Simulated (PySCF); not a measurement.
# Ti(OPh)2Cl2: NMR shifts and electronic excitations at several levels of theory

Aim: compute the NMR shifts and electronic excitations of Ti(OPh)2Cl2 (`[Cl][Ti]([Cl])([O]c1ccccc1)[O]c1ccccc1`) at several levels, and see how far they spread and what each costs.

Computed with PySCF 2.14.0, with density-fitted response routines of our own, on a single molecule in the gas phase. Atoms are numbered from 0 throughout.

**1. The starting structure**

27 atoms, charge 0, multiplicity 1; geometry from: GFN2-xTB. The atoms were then displaced at random by about 0.03 Å, so the start is not that level's minimum.

Bonds of the start (Å): Ti0–O1 1.69, Ti0–O13 1.59, Ti0–Cl25 2.29, Ti0–Cl26 2.15, O1–C2 1.36, C2–C3 1.45, C2–C7 1.30, C3–C4 1.45, C3–H8 1.01, C4–C5 1.38, C4–H9 1.14, C5–C6 1.37, C5–H10 1.11, C6–C7 1.41, C6–H11 1.09, C7–H12 1.14, O13–C14 1.37, C14–C15 1.41, C14–C19 1.43, C15–C16 1.41, C15–H20 1.01, C16–C17 1.39, C16–H21 1.11, C17–C18 1.36, C17–H22 1.17, C18–C19 1.42, C18–H23 1.11, C19–H24 0.97.

**2. Relaxing the molecule at PBE0-D3(BJ)/def2-SVP**

What the job is given:

```
{"job": {"xc": "PBE0", "basis": "def2-SVP", "d3": "d3bj", "grid": 1, "maxiter": 40, "shake": 0.03, "kind": "geom"}, "charge": 0, "multiplicity": 1}
Ti    -0.160400    -0.075850    -0.146340
O     -0.194550     0.006060     1.538920
C     -1.237150     0.060380     2.407380
C     -0.815190    -0.036240     3.789960
C     -1.963640    -0.015970     4.678010
C     -3.272140     0.174870     4.266820
C     -3.497730     0.266300     2.918410
C     -2.451950     0.244960     1.979200
H      0.104220    -0.148710     4.180080
H     -1.751960    -0.088970     5.794990
H     -4.095560     0.187620     5.013980
H     -4.525690     0.398600     2.595940
H     -2.785370     0.351520     0.895060
O      1.340860    -0.186180    -0.656600
C      1.892450    -0.198190    -1.911030
C      3.286970    -0.160060    -2.080360
C      3.816890    -0.133110    -3.388270
C      2.943130    -0.077350    -4.463250
C      1.590310    -0.085710    -4.290740
C      0.981840    -0.078040    -3.010700
H      3.879550    -0.255500    -1.262680
H      4.904150    -0.256040    -3.548010
H      3.404910    -0.031510    -5.541950
H      0.924950     0.001400    -5.171070
H      0.021660    -0.115200    -2.863860
Cl    -1.055860     1.887540    -0.899360
Cl    -1.437230    -1.682210    -0.804140
```

On the command line:

```
$ OMP_NUM_THREADS=2 python probes_run.py task.json out
```

This one command runs all jobs of the session in turn.

The log of the run:

```text
step   0  E = -2381.75861044  max force = 0.161718
step   1  E = -2381.83502777  max force = 0.047163
step   2  E = -2381.82669112  max force = 0.067004
step   3  E = -2381.85143403  max force = 0.009114
step   4  E = -2381.85213294  max force = 0.004600
step   5  E = -2381.85264885  max force = 0.008427
step   6  E = -2381.85340821  max force = 0.005147
step   7  E = -2381.85375964  max force = 0.003866
step   8  E = -2381.85405991  max force = 0.003695
step   9  E = -2381.84895263  max force = 0.014426
step  10  E = -2381.84907507  max force = 0.014230
step  11  E = -2381.85417850  max force = 0.004436
step  12  E = -2381.85334872  max force = 0.010313
step  13  E = -2381.85421318  max force = 0.009806
step  14  E = -2381.85468852  max force = 0.003006
step  15  E = -2381.85463790  max force = 0.003177
step  16  E = -2381.85478763  max force = 0.001315
step  17  E = -2381.85472341  max force = 0.001480
step  18  E = -2381.85474378  max force = 0.001235
step  19  E = -2381.85473004  max force = 0.001742
step  20  E = -2381.85473067  max force = 0.001710
step  21  E = -2381.85473087  max force = 0.001694
step  22  E = -2381.85473149  max force = 0.001678
step  23  E = -2381.85473196  max force = 0.001655
step  24  E = -2381.85473229  max force = 0.001641
step  25  E = -2381.85473252  max force = 0.001628
step  26  E = -2381.85473273  max force = 0.001617
step  27  E = -2381.85473293  max force = 0.001603
step  28  E = -2381.85473315  max force = 0.001599
step  29  E = -2381.85473335  max force = 0.001586
step  30  E = -2381.85473356  max force = 0.001579
step  31  E = -2381.85473380  max force = 0.001567
step  32  E = -2381.85473403  max force = 0.001553
step  33  E = -2381.85473427  max force = 0.001549
step  34  E = -2381.85473451  max force = 0.001537
step  35  E = -2381.85473489  max force = 0.001523
step  36  E = -2381.85473530  max force = 0.001503
step  37  E = -2381.85473581  max force = 0.001483
step  38  E = -2381.85473636  max force = 0.001457
step  39  E = -2381.85473688  max force = 0.001435
step  40  E = -2381.85473739  max force = 0.001403
optimisation not converged
```

It took 18 min on 2 threads of AMD EPYC 9R45, shared host; peak memory 3.5 GiB.

Relaxation path: (not every step is listed) (the energy doesn't fall at every step)

```csv
step,energy from step 0 (eV),largest force component (eV/Å)
0,0.0000,8.3159
1,-2.0794,2.4252
2,-1.8526,3.4455
3,-2.5259,0.4687
4,-2.5449,0.2365
5,-2.5589,0.4333
6,-2.5796,0.2647
7,-2.5891,0.1988
8,-2.5973,0.1900
10,-2.4617,0.7317
12,-2.5780,0.5303
14,-2.6144,0.1546
16,-2.6171,0.0676
18,-2.6159,0.0635
20,-2.6156,0.0879
22,-2.6156,0.0863
24,-2.6156,0.0844
26,-2.6156,0.0831
28,-2.6156,0.0822
30,-2.6156,0.0812
32,-2.6157,0.0799
34,-2.6157,0.0790
35,-2.6157,0.0783
36,-2.6157,0.0773
37,-2.6157,0.0763
38,-2.6157,0.0749
39,-2.6157,0.0738
40,-2.6157,0.0721
```

Close pairs (by a distance rule), those that changed most:

```csv
bond,before (Å),after (Å),change (Å)
Ti0–C14,2.710,3.004,+0.294
Ti0–C2,2.775,2.991,+0.216
Ti0–O13,1.589,1.761,+0.172
C19–H24,0.972,1.093,+0.121
Ti0–Cl25,2.286,2.184,-0.101
C2–C7,1.301,1.399,+0.098
C3–H8,1.005,1.091,+0.086
C17–H22,1.174,1.092,-0.082
```

The final coordinates are the input of the step that follows.

The optimisation stopped before it met its thresholds, so this geometry is not quite a stationary point, and what follows inherits that.

```csv
at the end point,value
point group (found at 0.08 Å tolerance),C1
"rotational constants (GHz, main isotopes)","0.717, 0.158, 0.146"
dipole moment (D),1.66
```

**3. Nuclear shieldings: PBE0/pcSseg-2+pcSseg-1**

What the job is given:

```
{"job": {"kind": "nmr", "xc": "PBE0", "basis": {"default": "pcSseg-1", "Ti": "pcSseg-2"}}, "charge": 0, "multiplicity": 1}
Ti    -0.774451     0.149822    -0.520189
O     -0.758499     0.060671     1.238269
C     -1.447492     0.143573     2.394373
C     -0.781518    -0.070092     3.603758
C     -1.492385     0.007922     4.798067
C     -2.857023     0.297687     4.790894
C     -3.512943     0.511146     3.578241
C     -2.815631     0.435753     2.376819
H      0.285658    -0.297550     3.585269
H     -0.973570    -0.161053     5.744599
H     -3.410415     0.355330     5.730468
H     -4.581517     0.738211     3.564280
H     -3.318354     0.598212     1.420349
O      0.823344    -0.167350    -1.190341
C      1.648849    -0.236625    -2.253414
C      3.030828    -0.224621    -2.046549
C      3.887175    -0.289456    -3.142299
C      3.375450    -0.367421    -4.437721
C      1.993948    -0.383482    -4.632451
C      1.124734    -0.319299    -3.547758
H      3.410751    -0.159852    -1.025547
H      4.967681    -0.277063    -2.981107
H      4.051681    -0.416579    -5.294188
H      1.584277    -0.446803    -5.643367
H      0.041328    -0.339975    -3.687761
Cl    -1.441650     2.135503    -1.138548
Cl    -2.212784    -1.322198    -1.263757
```

Level: GIAO PBE0/pcSseg-1 Ti:pcSseg-2 NMR shielding, non-relativistic, gas phase.

The log of the run:

```text
coarse grid: 117328 points
cycle   1  E = -2382.2478814635  dE =  2.871e+00  |g| = 1.277e+00  |ddm| = 5.363e+00
cycle   2  E = -2369.8598418712  dE =  1.239e+01  |g| = 9.105e+00  |ddm| = 3.388e+00
cycle   3  E = -2382.3995193928  dE = -1.254e+01  |g| = 9.798e-01  |ddm| = 2.967e+00
cycle   4  E = -2382.5531550295  dE = -1.536e-01  |g| = 2.864e-01  |ddm| = 6.594e-01
cycle   5  E = -2382.5689412170  dE = -1.579e-02  |g| = 6.132e-02  |ddm| = 1.982e-01
cycle   6  E = -2382.5694317598  dE = -4.905e-04  |g| = 3.891e-02  |ddm| = 7.838e-02
cycle   7  E = -2382.5697351188  dE = -3.034e-04  |g| = 1.342e-02  |ddm| = 3.532e-02
cycle   8  E = -2382.5697788716  dE = -4.375e-05  |g| = 3.744e-03  |ddm| = 1.548e-02
cycle   9  E = -2382.5697823285  dE = -3.457e-06  |g| = 9.883e-04  |ddm| = 3.767e-03
final grid: 247384 points
cycle  10  E = -2382.5696953232  dE =  8.937e-07  |g| = 2.507e-03  |ddm| = 3.705e-03
cycle  11  E = -2382.5696838217  dE =  1.150e-05  |g| = 8.033e-03  |ddm| = 5.657e-03
cycle  12  E = -2382.5696964858  dE = -1.266e-05  |g| = 7.353e-04  |ddm| = 4.284e-03
cycle  13  E = -2382.5696966089  dE = -1.231e-07  |g| = 1.378e-04  |ddm| = 5.935e-04
cycle  14  E = -2382.5696966129  dE = -3.971e-09  |g| = 2.171e-05  |ddm| = 1.074e-04
cycle  15  E = -2382.5696966129  dE = -7.321e-11  |g| = 1.193e-05  |ddm| = 2.451e-05
converged SCF energy = -2382.5696966129

GIAO shielding tensors (ppm)
atom      isotropic    diamagn.    paramagn.     s11        s22        s33       span
  0 Ti    -457.159    1616.437   -2073.597   -564.739   -556.670   -250.069    314.670
  1 O     -102.642     401.009    -503.651   -423.526    -92.126    207.724    631.250
  2 C       10.814     241.516    -230.703    -72.458      8.252     96.647    169.105
  3 C       64.839     251.969    -187.131    -11.508     42.948    163.076    174.584
  4 C       50.026     252.603    -202.577    -58.871     35.847    173.104    231.976
  5 C       53.945     253.637    -199.693    -54.110     38.937    177.008    231.118
  6 C       48.646     251.490    -202.844    -60.108     33.281    172.764    232.872
  7 C       55.158     255.224    -200.066    -36.318     44.103    157.690    194.008
  8 H       24.298      34.335     -10.037     20.596     24.977     27.321      6.725
  9 H       23.825      27.226      -3.401     20.424     24.498     26.553      6.128
 10 H       23.988      24.568      -0.580     20.786     24.697     26.480      5.693
 11 H       23.706      27.016      -3.310     20.394     24.007     26.717      6.323
 12 H       23.566      34.830     -11.264     21.372     23.202     26.124      4.752
 13 O      -95.406     400.875    -496.281   -398.166    -99.063    211.010    609.175
 14 C       10.690     241.781    -231.091    -72.019      7.027     97.062    169.081
 15 C       64.313     251.937    -187.625    -12.804     42.888    162.854    175.658
 16 C       49.808     252.529    -202.721    -59.110     35.428    173.106    232.216
 17 C       54.048     253.817    -199.770    -54.116     39.353    176.905    231.021
 18 C       48.661     251.558    -202.896    -59.980     33.154    172.810    232.789
 19 C       55.877     254.506    -198.629    -34.887     44.231    158.288    193.175
 20 H       24.268      34.464     -10.196     20.614     24.901     27.288      6.674
 21 H       23.827      27.312      -3.485     20.433     24.478     26.571      6.137
 22 H       23.982      24.637      -0.655     20.799     24.680     26.467      5.667
 23 H       23.725      26.868      -3.143     20.397     24.070     26.709      6.312
 24 H       23.612      34.610     -10.998     21.116     23.410     26.311      5.196
 25 Cl     270.923    1153.515    -882.592   -191.368     -6.669   1010.806   1202.174
 26 Cl     282.355    1153.609    -871.255   -175.018     28.024    994.058   1169.076
```

Run time: 1.7 min. Hardware: 2 threads of AMD EPYC 9R45, shared host; peak memory 4.2 GiB.

Shifts follow as δ = σ(reference) − σ, with reference shieldings (ppm) from runs at the same level and on the same kind of geometry: 1H TMS 31.27, 13C TMS 184.4, 17O H2O 334.6, 49Ti TiCl4 -940, 35Cl HCl 943. The references are single molecules in the gas phase, so shifts against H2O, NH3, PH3, H3PO4 or CFCl3 are not on the usual liquid scales and can be off by tens of ppm. Atoms listed in one row are averaged.

```csv
atoms,environment,σ (ppm),δ (ppm)
"C2, C14","carbon bonded to 2 C, O",10.8,173.7
"C4, C6, C16, C18","carbon bonded to 2 C, H",49.3,135.1
"C5, C17","carbon bonded to 2 C, H",54.0,130.4
"C3, C7, C15, C19","carbon bonded to 2 C, H",60.0,124.4
"H9, H11, H21, H23",hydrogen on a carbon bonded to 2 C,23.77,7.50
"H8, H12, H20, H24",hydrogen on a carbon bonded to 2 C,23.94,7.33
"H10, H22",hydrogen on a carbon bonded to 2 C,23.98,7.28
Ti0,"Ti bonded to 2 Cl, 2 O",-457,-483
"O1, O13","oxygen bonded to C, Ti",-99.0,433.6
"Cl25, Cl26",chlorine bonded to Ti,277,667
```

The run also stored atomic charges by several schemes (e):

```csv
atoms,Mulliken,IAO,Hirshfeld,ESP fit
Ti0,1.20,1.32,0.55,0.55
"O1, O13",-0.63,-0.47,-0.21,-0.28
"C2, C14",0.32,0.20,0.08,0.41
"C3, C7, C15, C19",-0.13,-0.18,-0.06,-0.32
"C4, C6, C16, C18",-0.08,-0.14,-0.04,-0.05
"C5, C17",-0.08,-0.16,-0.05,-0.26
"Cl25, Cl26",-0.33,-0.39,-0.16,-0.20
```

Mayer bond orders: Ti0–O1 1.05, Ti0–O13 1.05, Ti0–Cl25 1.07, Ti0–Cl26 1.06, O1–C2 0.79, C2–C3 1.41, C2–C7 1.40, C3–C4 1.43, C4–C5 1.43, C5–C6 1.42, C6–C7 1.44, O13–C14 0.79, C14–C15 1.41, C14–C19 1.40, C15–C16 1.43, C16–C17 1.43, C17–C18 1.42, C18–C19 1.44.

With diffuse functions Mulliken charges and Mayer bond orders lose their meaning; the other schemes are steadier.

Ring of atoms C2, C3, C4, C5, C6, C7: NICS(0) -9.8, NICS(1) -11.1, NICS(1)zz -27.2 ppm (means of both faces).

Ring of atoms C14, C15, C16, C17, C18, C19: NICS(0) -9.8, NICS(1) -11.1, NICS(1)zz -27.3 ppm (means of both faces).

The fields below are evaluated on a grid from the run's orbitals.

Frontier orbitals at PBE0/pcSseg-2+pcSseg-1, with the share of their density that lies nearest to each atom:

```csv
orbital,energy (eV),lies on
HOMO,-7.09,"4 C atoms about 11 % each; O1, O13 about 7 % each"
LUMO,-2.76,"Ti0 77 %; Cl25, Cl26 about 8 % each"
```

ELF in a plane through or near 24 of the atoms.

Values, 10 rows by 14 columns:
```
0.00 0.00 0.00 0.00 0.00 0.00 0.00 0.00 0.00 0.00 0.00 0.00 0.00 0.00
0.00 0.00 0.00 0.04 0.00 0.00 0.00 0.00 0.00 0.00 0.00 0.01 0.00 0.00
0.00 0.00 0.18 0.99 0.06 0.99 0.00 0.00 0.59 0.97 0.48 0.99 0.00 0.00
0.00 0.00 0.02 0.74 0.66 0.92 0.02 0.00 0.03 0.89 0.40 0.54 0.01 0.00
0.00 0.33 0.98 0.86 0.52 0.49 0.83 0.16 0.63 0.93 0.47 0.52 0.99 0.00
0.00 0.16 0.84 0.89 0.46 0.36 0.76 0.38 0.70 0.52 0.37 0.59 0.96 0.00
0.00 0.00 0.28 0.84 0.36 0.31 0.06 0.77 0.06 0.82 0.72 0.91 0.00 0.00
0.00 0.00 0.77 0.94 0.71 0.90 0.08 0.21 0.01 0.99 0.05 0.99 0.00 0.00
0.00 0.00 0.00 0.01 0.01 0.01 0.03 0.09 0.00 0.08 0.00 0.01 0.00 0.00
0.00 0.00 0.00 0.00 0.00 0.00 0.00 0.00 0.00 0.00 0.00 0.00 0.00 0.00
```
The map spans 18.5 Å across and 10.1 Å up, centred on the molecule. Atoms in the plane (x, y in Å): Ti0 (0.0, -0.9), O1 (1.4, 0.1), C2 (2.8, 0.1), C3 (3.4, 1.4), C4 (4.8, 1.5), C5 (5.6, 0.3), C6 (4.9, -0.9), C7 (3.6, -1.0), H8 (2.8, 2.3), H9 (5.3, 2.4), H10 (6.7, 0.4), H11 (5.5, -1.8), H12 (3.1, -2.0), O13 (-1.5, 0.0), C14 (-2.8, 0.1), C15 (-3.4, 1.4), C16 (-4.8, 1.5), C17 (-5.6, 0.3), C18 (-5.0, -0.9), C19 (-3.6, -1.0), H20 (-2.8, 2.3), H21 (-5.3, 2.4), H22 (-6.7, 0.4), H23 (-5.6, -1.8).

log10 of the density (e/Å³) in the same plane.

Ten even steps from ' ' (-4.0) to '@' (1.4):
```
                                                        
                                                        
          ::::........            ......::::::          
        ::====--------::        ::--------====::        
      ..--++**++==++++--..    ..--++++==++**++--..      
      ..--**##****##**==::    ::==**##****##**--..      
    ..--==**########**==--::::--==**########**==::..    
    ::==++**##%%%%##**++==----++++**%%%%%%##**++==::    
  ..--++################**++++**################++--..  
  ..--**##%%##****%%##%%%%****%%%%%%@@****%%@@##++--..  
  ..--++**####**##%%##%%%%####%%%%##%%##**####**++--..  
    ..--++**%%##%%##****##@@@@##****##%%##%%**++--..    
      ::==##########++++++%%%%**++**##########==::      
      ::==####**####++==++****++==**##****####==::      
      ..==++++==++**++--==++++====++**++==++++==..      
      ..--====--======--==++++==--======--====--..      
        ..::::..::::::::--====--::::::::..::::..        
                      ..::----::..                      
                        ........                        
                                                        
```
The map spans 18.5 Å across and 10.1 Å up, centred on the molecule. Atoms in the plane (x, y in Å): Ti0 (0.0, -0.9), O1 (1.4, 0.1), C2 (2.8, 0.1), C3 (3.4, 1.4), C4 (4.8, 1.5), C5 (5.6, 0.3), C6 (4.9, -0.9), C7 (3.6, -1.0), H8 (2.8, 2.3), H9 (5.3, 2.4), H10 (6.7, 0.4), H11 (5.5, -1.8), H12 (3.1, -2.0), O13 (-1.5, 0.0), C14 (-2.8, 0.1), C15 (-3.4, 1.4), C16 (-4.8, 1.5), C17 (-5.6, 0.3), C18 (-5.0, -0.9), C19 (-3.6, -1.0), H20 (-2.8, 2.3), H21 (-5.3, 2.4), H22 (-6.7, 0.4), H23 (-5.6, -1.8).

On the surface of density 0.002 e/bohr³ the electrostatic potential runs from -0.51 V near C5 to 1.03 V near Ti0.

**4. Ultraviolet spectrum: wB97X-D/def2-SVPD**

Same as in step 3 but for these lines:

```diff
@@ -1,2 +1,2 @@
-{"job": {"kind": "nmr", "xc": "PBE0", "basis": {"default": "pcSseg-1", "Ti": "pcSseg-2"}}, "charge": 0, "multiplicity": 1}
+{"job": {"kind": "uv", "xc": "wB97X-D", "basis": "def2-SVPD", "ip": false, "nstates": 15}, "charge": 0, "multiplicity": 1}
 Ti    -0.774451     0.149822    -0.520189
```

Level: TDDFT wB97X-D/def2-SVPD, vertical, gas phase, core orbitals frozen in the response.

The log of the run:

```text
coarse grid: 117328 points
cycle   1  E = -2382.4583595155  dE =  3.286e+00  |g| = 1.243e+00  |ddm| = 2.002e+01
cycle   2  E = -2377.7762112100  dE =  4.682e+00  |g| = 5.708e+00  |ddm| = 2.435e+01
cycle   3  E = -2382.7726271121  dE = -4.996e+00  |g| = 6.153e-01  |ddm| = 2.176e+01
cycle   4  E = -2382.8242502735  dE = -5.162e-02  |g| = 2.510e-01  |ddm| = 2.392e+00
cycle   5  E = -2382.8388067470  dE = -1.456e-02  |g| = 4.385e-02  |ddm| = 1.526e+00
cycle   6  E = -2382.8392381964  dE = -4.314e-04  |g| = 1.794e-02  |ddm| = 4.418e-01
cycle   7  E = -2382.8393138993  dE = -7.570e-05  |g| = 6.184e-03  |ddm| = 9.571e-02
cycle   8  E = -2382.8393253831  dE = -1.148e-05  |g| = 1.640e-03  |ddm| = 4.412e-02
cycle   9  E = -2382.8393263766  dE = -9.935e-07  |g| = 6.403e-04  |ddm| = 1.201e-02
final grid: 247384 points
cycle  10  E = -2382.8381087639  dE = -3.993e-06  |g| = 1.760e-03  |ddm| = 7.153e-02
cycle  11  E = -2382.8381077048  dE =  1.059e-06  |g| = 2.825e-03  |ddm| = 2.367e-02
cycle  12  E = -2382.8381095246  dE = -1.820e-06  |g| = 5.884e-04  |ddm| = 2.105e-02
cycle  13  E = -2382.8381096041  dE = -7.955e-08  |g| = 1.476e-04  |ddm| = 3.692e-03
cycle  14  E = -2382.8381096111  dE = -6.970e-09  |g| = 7.879e-05  |ddm| = 6.010e-04
cycle  15  E = -2382.8381096136  dE = -2.493e-09  |g| = 2.025e-05  |ddm| = 3.915e-04
cycle  16  E = -2382.8381096139  dE = -3.010e-10  |g| = 1.020e-05  |ddm| = 1.054e-04
converged SCF energy = -2382.8381096139

Static polarisability (au): isotropic 228.651, principal 145.841 208.102 332.011

Singlet excitations
state   eV       nm        f      main configurations
  1   3.7362    331.8   0.00272   H->L 0.81, H-1->L 0.11
  2   3.7636    329.4   0.00059   H-1->L 0.79, H->L 0.11
  3   4.0734    304.4   0.38582   H->L+1 0.89
  4   4.3009    288.3   0.03083   H-1->L+1 0.88
  5   4.5399    273.1   0.13760   H-1->L+2 0.88
  6   4.6120    268.8   0.02793   H->L+2 0.81
  7   4.7179    262.8   0.00391   H->L+3 0.75, H-1->L+3 0.09
  8   4.7429    261.4   0.01014   H-1->L+3 0.78, H->L+3 0.08
  9   4.9949    248.2   0.04346   H-5->L 0.31, H-4->L 0.23, H-2->L+1 0.12
 10   4.9975    248.1   0.00775   H-2->L+1 0.31, H-3->L+1 0.10, H-2->L+2 0.09
 11   5.0159    247.2   0.01329   H-3->L+1 0.34, H-3->L+2 0.10
 12   5.0713    244.5   0.01060   H-4->L 0.26, H-6->L 0.17, H-2->L 0.16
 13   5.0917    243.5   0.01043   H-6->L 0.29, H-5->L 0.20, H-2->L 0.16
 14   5.1354    241.4   0.00224   H-1->L+4 0.67, H->L+4 0.18
 15   5.1679    239.9   0.02021   H->L+4 0.56, H-1->L+4 0.15

Triplet excitations (Tamm-Dancoff, eV): 3.4166 3.4647 3.6583 3.6804
```

Wall time 3.1 min (2 threads of AMD EPYC 9R45, shared host); peak memory 4.2 GiB.

Frontier orbitals and where they lie:

```csv
orbital,eV,atoms
HOMO−3,-9.46,"C19 17 %, C15 16 %, C16 16 %"
HOMO−2,-9.46,"C7 17 %, C4 16 %, C3 16 %"
HOMO−1,-8.87,"C17 11 %, C5 10 %, C14 10 %"
HOMO,-8.79,"C5 11 %, C17 10 %, C2 10 %"
LUMO,-1.18,"Ti0 78 %, Cl25 8 %, Cl26 8 %"
LUMO+1,-0.98,"Ti0 69 %, O1 6 %, O13 5 %"
LUMO+2,-0.57,"Ti0 62 %, Cl25 9 %, Cl26 8 %"
```

With each of the 15 states as a Gaussian band of 0.4 eV half-width at 1/e, the curve within the window shown has maxima at 299 nm (ε 19,000) L/(mol cm). Beyond the last state computed it falls off for lack of states. The curve at chosen wavelengths:

nm, ε (L/mol/cm) and a bar:
```
      227       1568 ##
      234       3172 #####
      240       4702 #######
      247       6350 ##########
      254       7873 #############
      261       9490 ###############
      267      11057 ##################
      274      13112 #####################
      281      15298 #########################
      287      17034 ###########################
      294      18432 ##############################
      301      18673 ##############################
      308      17551 ############################
      314      15655 #########################
      321      12791 #####################
      328       9757 ################
      335       6997 ###########
      341       5036 ########
      348       3281 #####
      355       2050 ###
      361       1331 ##
      368        782 #
      375        448 #
      382        251 
      388        151 
      395         83
```

Leading natural transition orbitals of singlet state 3: the hole lies on O1, O13 about 12 % each; C2, C14 about 10 % each; 4 C atoms about 7 % each; the particle on Ti0 71 %.

Leading natural transition orbitals of singlet state 1: the hole lies on O1 23 %; C2 15 %; C5, C7 about 11 % each; the particle on Ti0 78 %; Cl25, Cl26 about 7 % each.

Further results of this job:

```csv
property,computed
dipole moment (D),1.81
polarisability (Å³),33.88
HOMO–LUMO gap (eV),7.61
−ε(HOMO) (eV),8.79
```

(Part 1 of 2 ends here.)
